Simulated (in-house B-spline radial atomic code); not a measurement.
# Ba²⁵⁺: excited configurations in jj coupling

Wanted: excitation energies of Ba²⁵⁺ as differences of total energies (ΔSCF).

Program: in-house B-spline radial atomic code version 1. Level of theory: Dirac-Hartree-Fock, average of configuration, Fermi nucleus, basis-set limit. These are calculated values, not measurements, unless marked.

### 1 The atom as given

| Property | Result |
| --- | --- |
| element | barium (Z = 56) |
| charge | +25 |
| electrons | 31 |
| configuration | 1s2 2s2 2p6 3s2 3p6 3d10 4s2 4p-1 |
| Hamiltonian | Dirac-Coulomb |
| nucleus | Fermi, rms radius 4.838 fm |

In configurations, a minus sign after the shell means j = l − 1/2 and a plus sign j = l + 1/2; the count of electrons follows.

Settings, as recorded:

```ini
Z = 56
electrons = 31.0
configuration = 1s2 2s2 2p6 3s2 3p6 3d10 4s2 4p-1
hamiltonian = dirac
method = hf
spin_polarised = False
nucleus = fermi
rms_radius = 4.8378
mass_number = 138
atomic_mass = 137.905247059
speed_of_light = 137.035999084
```

The reference is known from an earlier run: -7839.913434 hartree in all. Up to eight levels, counted from the top:

| orbital | occupation | energy (eV) | <r> (bohr) |
| --- | --- | --- | --- |
| 2p3/2 | 4 | -6092.78 | 0.09778 |
| 3s1/2 | 2 | -2063.13 | 0.2863 |
| 3p1/2 | 2 | -1910.16 | 0.2765 |
| 3p3/2 | 4 | -1830.12 | 0.2876 |
| 3d3/2 | 4 | -1569.86 | 0.2578 |
| 3d5/2 | 6 | -1552.71 | 0.2613 |
| 4s1/2 | 2 | -900.40 | 0.6030 |
| 4p1/2 | 1 | -847.89 | 0.6072 |

### 2 Run with 1s2 2s2 2p6 3s2 3p6 3d10 4s1 4p-1 8d+1

Changes to the settings of step 1:

```diff
@@ -2,3 +2,3 @@
 electrons = 31.0
-configuration = 1s2 2s2 2p6 3s2 3p6 3d10 4s2 4p-1
+configuration = 1s2 2s2 2p6 3s2 3p6 3d10 4s1 4p-1 8d+1
 hamiltonian = dirac
```

Main fields of the result record, rounded:

```text
status: converged
iterations: 8
energy [hartree]: {"total": -7812.67462143, "kinetic": 8356.80697679, "nuclear": -18035.5139417, "coulomb": 2031.74039569, "exact_exchange": -165.708052213}
breit [hartree]: {"gaunt": 7.129318, "retardation": -0.7279866, "frequency_dependence": -0.07637794}
qed [hartree]: {"self_energy": 4.990584, "uehling": -0.7143041, "wichmann_kroll": 0.01800422}
recoil [hartree]: 0.02107604
total_with_corrections [hartree]: -7802.03430757
orbitals [hartree, bohr; first row names the columns]:
  - ["name", "occ", "eps", "<r>"]
  - ["1s1/2", 2.0, -1414.942, 0.025572]
  - ["2s1/2", 2.0, -252.87345, 0.10896]
  - ["2p1/2", 2.0, -239.56178, 0.091828]
  - ["2p3/2", 4.0, -225.39029, 0.097765]
  - ["3s1/2", 2.0, -77.103045, 0.28644]
  - ["3p1/2", 2.0, -71.528625, 0.27614]
  - ["3p3/2", 4.0, -68.578408, 0.28713]
  - ["3d3/2", 4.0, -59.046718, 0.25727]
  - ["3d5/2", 6.0, -58.415452, 0.2607]
  - ["4s1/2", 1.0, -34.167311, 0.59816]
  - ["4p1/2", 1.0, -32.063462, 0.60256]
  - ["8d5/2", 1.0, -5.8393494, 3.2294]
sum_r [bohr^k]: {"-1": 322.0683, "1": 10.14084, "2": 14.12585}
energy_minus_base [hartree]: 27.2388128
energy_minus_base_with_corrections [hartree]: 27.207778
```

Run time: 0.78 s. Hardware: 1 thread, shared host.

energy_minus_base is the energy less that of the reference run.

### 3 1s2 2s2 2p6 3s2 3p6 3d-3 3d+6 4s2 4p+1 8f+1

Changes to the settings of step 2:

```diff
@@ -2,3 +2,3 @@
 electrons = 31.0
-configuration = 1s2 2s2 2p6 3s2 3p6 3d10 4s1 4p-1 8d+1
+configuration = 1s2 2s2 2p6 3s2 3p6 3d-3 3d+6 4s2 4p+1 8f+1
 hamiltonian = dirac
```

Result record:

```text
status: converged
iterations: 9
energy [hartree]: {"total": -7787.11979832, "kinetic": 8331.6655616, "nuclear": -17944.4957864, "coulomb": 1987.94402062, "exact_exchange": -162.233594147}
breit [hartree]: {"gaunt": 7.091958, "retardation": -0.725258, "frequency_dependence": -0.07753345}
qed [hartree]: {"self_energy": 5.012751, "uehling": -0.7168162, "wichmann_kroll": 0.01806647}
recoil [hartree]: 0.02117414
total_with_corrections [hartree]: -7776.49545618
orbitals [hartree, bohr; first row names the columns]:
  - ["name", "occ", "eps", "<r>"]
  - ["1s1/2", 2.0, -1416.7761, 0.025572]
  - ["2s1/2", 2.0, -254.74882, 0.10888]
  - ["2p1/2", 2.0, -241.30261, 0.091752]
  - ["2p3/2", 4.0, -227.30789, 0.097701]
  - ["3s1/2", 2.0, -78.281026, 0.28444]
  - ["3p1/2", 2.0, -72.48051, 0.2747]
  - ["3p3/2", 4.0, -69.775205, 0.28509]
  - ["3d3/2", 3.0, -60.34655, 0.25478]
  - ["3d5/2", 6.0, -59.767615, 0.25811]
  - ["4s1/2", 2.0, -34.499746, 0.59365]
  - ["4p3/2", 1.0, -31.723435, 0.61223]
  - ["8f7/2", 1.0, -5.5306123, 3.2926]
sum_r [bohr^k]: {"-1": 320.443, "1": 10.50702, "2": 14.96361}
energy_minus_base [hartree]: 52.7936359
energy_minus_base_with_corrections [hartree]: 52.7466294
```

Run time: 0.96 s. Hardware: 1 thread, shared host.

### 4 1s2 2s2 2p6 3s2 3p6 3d10 4s2 7g+1

Changes to the settings of step 3:

```diff
@@ -2,3 +2,3 @@
 electrons = 31.0
-configuration = 1s2 2s2 2p6 3s2 3p6 3d-3 3d+6 4s2 4p+1 8f+1
+configuration = 1s2 2s2 2p6 3s2 3p6 3d10 4s2 7g+1
 hamiltonian = dirac
```

Result record:

```text
status: converged
iterations: 9
energy [hartree]: {"total": -7815.73312964, "kinetic": 8360.18478779, "nuclear": -18045.3166501, "coulomb": 2036.47590253, "exact_exchange": -167.077169854}
breit [hartree]: {"gaunt": 7.115423, "retardation": -0.7254773, "frequency_dependence": -0.07633896}
qed [hartree]: {"self_energy": 5.007189, "uehling": -0.7164622, "wichmann_kroll": 0.01805735}
recoil [hartree]: 0.02115499
total_with_corrections [hartree]: -7805.08958335
orbitals [hartree, bohr; first row names the columns]:
  - ["name", "occ", "eps", "<r>"]
  - ["1s1/2", 2.0, -1414.8941, 0.025571]
  - ["2s1/2", 2.0, -252.80779, 0.10893]
  - ["2p1/2", 2.0, -239.44737, 0.091836]
  - ["2p3/2", 4.0, -225.31178, 0.097755]
  - ["3s1/2", 2.0, -77.021913, 0.28594]
  - ["3p1/2", 2.0, -71.359662, 0.27624]
  - ["3p3/2", 4.0, -68.466877, 0.28707]
  - ["3d3/2", 4.0, -58.915097, 0.2572]
  - ["3d5/2", 6.0, -58.298772, 0.26066]
  - ["4s1/2", 2.0, -33.868341, 0.59912]
  - ["7g9/2", 1.0, -6.968461, 2.4077]
sum_r [bohr^k]: {"-1": 322.2433, "1": 9.315049, "2": 8.999901}
energy_minus_base [hartree]: 24.1803046
energy_minus_base_with_corrections [hartree]: 24.1525022
```

Wall time 0.8 s (1 thread, shared host).

### 5 Configuration 1s2 2s2 2p6 3s2 3p6 3d10 4s2 8p-1

Changes to the settings of step 4:

```diff
@@ -2,3 +2,3 @@
 electrons = 31.0
-configuration = 1s2 2s2 2p6 3s2 3p6 3d10 4s2 7g+1
+configuration = 1s2 2s2 2p6 3s2 3p6 3d10 4s2 8p-1
 hamiltonian = dirac
```

Result record:

```text
status: converged
iterations: 9
energy [hartree]: {"total": -7815.01971443, "kinetic": 8359.67178079, "nuclear": -18040.9440709, "coulomb": 2033.35204186, "exact_exchange": -167.099466232}
breit [hartree]: {"gaunt": 7.118419, "retardation": -0.7258872, "frequency_dependence": -0.07632386}
qed [hartree]: {"self_energy": 5.00719, "uehling": -0.7164664, "wichmann_kroll": 0.0180575}
recoil [hartree]: 0.02114463
total_with_corrections [hartree]: -7804.37358087
orbitals [hartree, bohr; first row names the columns]:
  - ["name", "occ", "eps", "<r>"]
  - ["1s1/2", 2.0, -1414.9761, 0.025571]
  - ["2s1/2", 2.0, -252.90443, 0.10894]
  - ["2p1/2", 2.0, -239.54415, 0.091837]
  - ["2p3/2", 4.0, -225.40631, 0.097758]
  - ["3s1/2", 2.0, -77.13381, 0.28596]
  - ["3p1/2", 2.0, -71.473532, 0.27624]
  - ["3p3/2", 4.0, -68.577904, 0.2871]
  - ["3d3/2", 4.0, -59.025257, 0.25723]
  - ["3d5/2", 6.0, -58.407746, 0.26069]
  - ["4s1/2", 2.0, -33.981845, 0.59899]
  - ["8p1/2", 1.0, -6.2550518, 3.0857]
sum_r [bohr^k]: {"-1": 322.1652, "1": 9.993176, "2": 13.05697}
energy_minus_base [hartree]: 24.8937198
energy_minus_base_with_corrections [hartree]: 24.8685047
```

Run time: 0.77 s. Hardware: 1 thread, shared host.

### 6 Run with 1s2 2s2 2p6 3s2 3p6 3d-4 3d+5 4s2 4p+1 6d-1

Changes to the settings of step 5:

```diff
@@ -2,3 +2,3 @@
 electrons = 31.0
-configuration = 1s2 2s2 2p6 3s2 3p6 3d10 4s2 8p-1
+configuration = 1s2 2s2 2p6 3s2 3p6 3d-4 3d+5 4s2 4p+1 6d-1
 hamiltonian = dirac
```

Result record:

```text
status: converged
iterations: 9
energy [hartree]: {"total": -7793.07032877, "kinetic": 8338.90733076, "nuclear": -17968.7589248, "coulomb": 1999.10440734, "exact_exchange": -162.323142091}
breit [hartree]: {"gaunt": 7.110846, "retardation": -0.725763, "frequency_dependence": -0.07721176}
qed [hartree]: {"self_energy": 5.010725, "uehling": -0.7167812, "wichmann_kroll": 0.0180656}
recoil [hartree]: 0.02118224
total_with_corrections [hartree]: -7782.4292651
orbitals [hartree, bohr; first row names the columns]:
  - ["name", "occ", "eps", "<r>"]
  - ["1s1/2", 2.0, -1416.339, 0.025572]
  - ["2s1/2", 2.0, -254.33692, 0.10889]
  - ["2p1/2", 2.0, -241.02398, 0.09182]
  - ["2p3/2", 4.0, -226.8146, 0.097679]
  - ["3s1/2", 2.0, -77.933797, 0.28453]
  - ["3p1/2", 2.0, -72.355551, 0.27458]
  - ["3p3/2", 4.0, -69.321597, 0.28534]
  - ["3d3/2", 4.0, -60.037402, 0.25484]
  - ["3d5/2", 5.0, -59.384549, 0.2583]
  - ["4s1/2", 2.0, -34.198254, 0.59411]
  - ["4p3/2", 1.0, -31.414562, 0.61291]
  - ["6d3/2", 1.0, -10.882375, 1.685]
sum_r [bohr^k]: {"-1": 320.8762, "1": 8.89985, "2": 5.938898}
energy_minus_base [hartree]: 46.8431054
energy_minus_base_with_corrections [hartree]: 46.8128204
```

Wall time 0.62 s (1 thread, shared host).

### 7 Configuration 1s2 2s2 2p6 3s2 3p6 3d10 4s2 4p+1

Changes to the settings of step 6:

```diff
@@ -2,3 +2,3 @@
 electrons = 31.0
-configuration = 1s2 2s2 2p6 3s2 3p6 3d-4 3d+5 4s2 4p+1 6d-1
+configuration = 1s2 2s2 2p6 3s2 3p6 3d10 4s2 4p+1
 hamiltonian = dirac
```

Result record:

```text
status: converged
iterations: 9
energy [hartree]: {"total": -7839.11665996, "kinetic": 8383.88689435, "nuclear": -18128.89556, "coulomb": 2073.75958386, "exact_exchange": -167.867578164}
breit [hartree]: {"gaunt": 7.138474, "retardation": -0.7299803, "frequency_dependence": -0.07716336}
qed [hartree]: {"self_energy": 5.007621, "uehling": -0.716305, "wichmann_kroll": 0.01805363}
recoil [hartree]: 0.02118021
total_with_corrections [hartree]: -7828.45478019
orbitals [hartree, bohr; first row names the columns]:
  - ["name", "occ", "eps", "<r>"]
  - ["1s1/2", 2.0, -1413.4228, 0.025572]
  - ["2s1/2", 2.0, -251.46747, 0.10896]
  - ["2p1/2", 2.0, -238.07712, 0.091861]
  - ["2p3/2", 4.0, -223.96886, 0.097773]
  - ["3s1/2", 2.0, -75.856041, 0.28628]
  - ["3p1/2", 2.0, -70.175476, 0.27665]
  - ["3p3/2", 4.0, -67.319851, 0.28746]
  - ["3d3/2", 4.0, -57.713355, 0.25775]
  - ["3d5/2", 6.0, -57.107364, 0.26122]
  - ["4s1/2", 2.0, -33.106267, 0.60293]
  - ["4p3/2", 1.0, -30.361839, 0.62341]
sum_r [bohr^k]: {"-1": 323.7358, "1": 7.547181, "2": 2.888157}
energy_minus_base [hartree]: 0.796774234
energy_minus_base_with_corrections [hartree]: 0.787305349
```

Wall time 0.49 s (1 thread, shared host).

### 8 Energies above the reference

| net move | configuration | energy above the reference (eV) | with Breit, QED, recoil (eV) | largest <r> (bohr) |
| --- | --- | --- | --- | --- |
| 4p1/2 → 4p3/2 | 1s2 2s2 2p6 3s2 3p6 3d10 4s2 4p+1 | 21.681 | 21.424 | 0.623 |
| 4p1/2 → 7g9/2 | 1s2 2s2 2p6 3s2 3p6 3d10 4s2 7g+1 | 657.98 | 657.22 | 2.41 |
| 4p1/2 → 8p1/2 | 1s2 2s2 2p6 3s2 3p6 3d10 4s2 8p-1 | 677.39 | 676.71 | 3.09 |
| 4s → 8d5/2 | 1s2 2s2 2p6 3s2 3p6 3d10 4s1 4p-1 8d+1 | 741.21 | 740.36 | 3.23 |
| 3d5/2, 4p1/2 → 4p3/2, 6d3/2 | 1s2 2s2 2p6 3s2 3p6 3d-4 3d+5 4s2 4p+1 6d-1 | 1274.67 | 1273.84 | 1.69 |
| 3d3/2, 4p1/2 → 4p3/2, 8f7/2 | 1s2 2s2 2p6 3s2 3p6 3d-3 3d+6 4s2 4p+1 8f+1 | 1436.59 | 1435.31 | 3.29 |

The lowest of them is 4p1/2 → 4p3/2 at 21.681 eV and the highest 3d3/2, 4p1/2 → 4p3/2, 8f7/2 at 1436.59 eV. Koopmans' estimate of the ionisation threshold is 847.89 eV; 2 configurations exceed it by over 2 % and could autoionise. These are averages over configurations, without correlation, not spectroscopic levels.
